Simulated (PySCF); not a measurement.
# C3H9Eu (Eu(CH3)3): the cost of one run

Program: PySCF 2.14.0. Level of theory: PBE, Eu lcecp-1-SVP with ECP52, C def2-SVP, H def2-SVP; scalar-relativistic core potentials, no spin–orbit coupling. These are calculated values, not measurements.

3 further runs of the same task are left out: 2 for a known fault of the program, 1 that didn't finish.

## 1. Where the work starts

13 atoms, charge 0, spin multiplicity 1.

Bond lengths: Eu1–C2 2.475 Å, Eu1–C6 2.475 Å, Eu1–C10 2.475 Å, C2–H3 1.090 Å, C2–H4 1.090 Å, C2–H5 1.090 Å, C6–H7 1.090 Å, C6–H8 1.090 Å, C6–H9 1.090 Å, C10–H11 1.090 Å, C10–H12 1.090 Å, C10–H13 1.090 Å. Angles: C2–Eu1–C6 120.0°, C2–Eu1–C10 120.0°, C6–Eu1–C10 120.0°, Eu1–C2–H3 109.5°, Eu1–C2–H4 109.5°, Eu1–C2–H5 109.5°, H3–C2–H4 109.5°, H3–C2–H5 109.5°, H4–C2–H5 109.5°, Eu1–C6–H7 109.5°, Eu1–C6–H8 109.5°, Eu1–C6–H9 109.5°, H7–C6–H8 109.5°, H7–C6–H9 109.5°, H8–C6–H9 109.5°, Eu1–C10–H11 109.5°, Eu1–C10–H12 109.5°, Eu1–C10–H13 109.5° and more.

As a file:

```mol
C3H9Eu
  3D, bonds by distance, orders not assigned

 13 12  0  0  0  0  0  0  0  0999 V2000
    0.0000    0.0000    0.0000 Eu  0  0
    2.4747    0.0000    0.0000 C   0  0
    2.8380    0.5138   -0.8900 H   0  0
    2.8380    0.5138    0.8900 H   0  0
    2.8380   -1.0277    0.0000 H   0  0
   -1.2374    2.1432    0.0000 C   0  0
   -1.8640    2.2009   -0.8900 H   0  0
   -1.8640    2.2009    0.8900 H   0  0
   -0.5290    2.9717    0.0000 H   0  0
   -1.2374   -2.1432    0.0000 C   0  0
   -0.9740   -2.7147   -0.8900 H   0  0
   -0.9740   -2.7147    0.8900 H   0  0
   -2.3090   -1.9440    0.0000 H   0  0
  1  2  8  0
  1  6  8  0
  1 10  8  0
  2  3  8  0
  2  4  8  0
  2  5  8  0
  6  7  8  0
  6  8  8  0
  6  9  8  0
 10 11  8  0
 10 12  8  0
 10 13  8  0
M  END
```

Formal oxidation states: Eu +3. Each metal's 6 4f electrons lie in its core potential, so multiplicities, spins and levels count the valence alone.

## 2. SCF at the start, singlet

run.py (the lines that set the calculation) reads:

```python
mol = gto.M(atom='''
Eu     0.00000     0.00000     0.00000
C      2.47470     0.00000     0.00000
H      2.83800     0.51380    -0.89000
H      2.83800     0.51380     0.89000
H      2.83800    -1.02770     0.00000
C     -1.23740     2.14320     0.00000
H     -1.86400     2.20090    -0.89000
H     -1.86400     2.20090     0.89000
H     -0.52900     2.97170     0.00000
C     -1.23740    -2.14320     0.00000
H     -0.97400    -2.71470    -0.89000
H     -0.97400    -2.71470     0.89000
H     -2.30900    -1.94400     0.00000''',
    basis={'Eu': 'lcecp-1-SVP', 'C': 'def2-SVP', 'H': 'def2-SVP'},
    ecp={'Eu': 'lcecp-1-SVP'},
    charge=0, spin=0)
mf = dft.RKS(mol, xc='PBE')
mf.grids.atom_grid = (50, 194)  # f atoms: unpruned, at least (60, 302)
mf = mf.density_fit()  # fitting sets: Eu AutoAux, C def2-universal-JKFIT, H def2-universal-JKFIT
mf.conv_tol = 1e-08; mf.max_cycle = 55
mf.kernel(dm0)  # dm0: free metal ions and neutral atoms
```

Launch:

```
OMP_NUM_THREADS=2 python run.py
```

Q: Estimate wall time and peak memory on 2 threads of Arm Neoverse V1, shared host.

About 5.2 s, with a peak of 0.78 GiB.
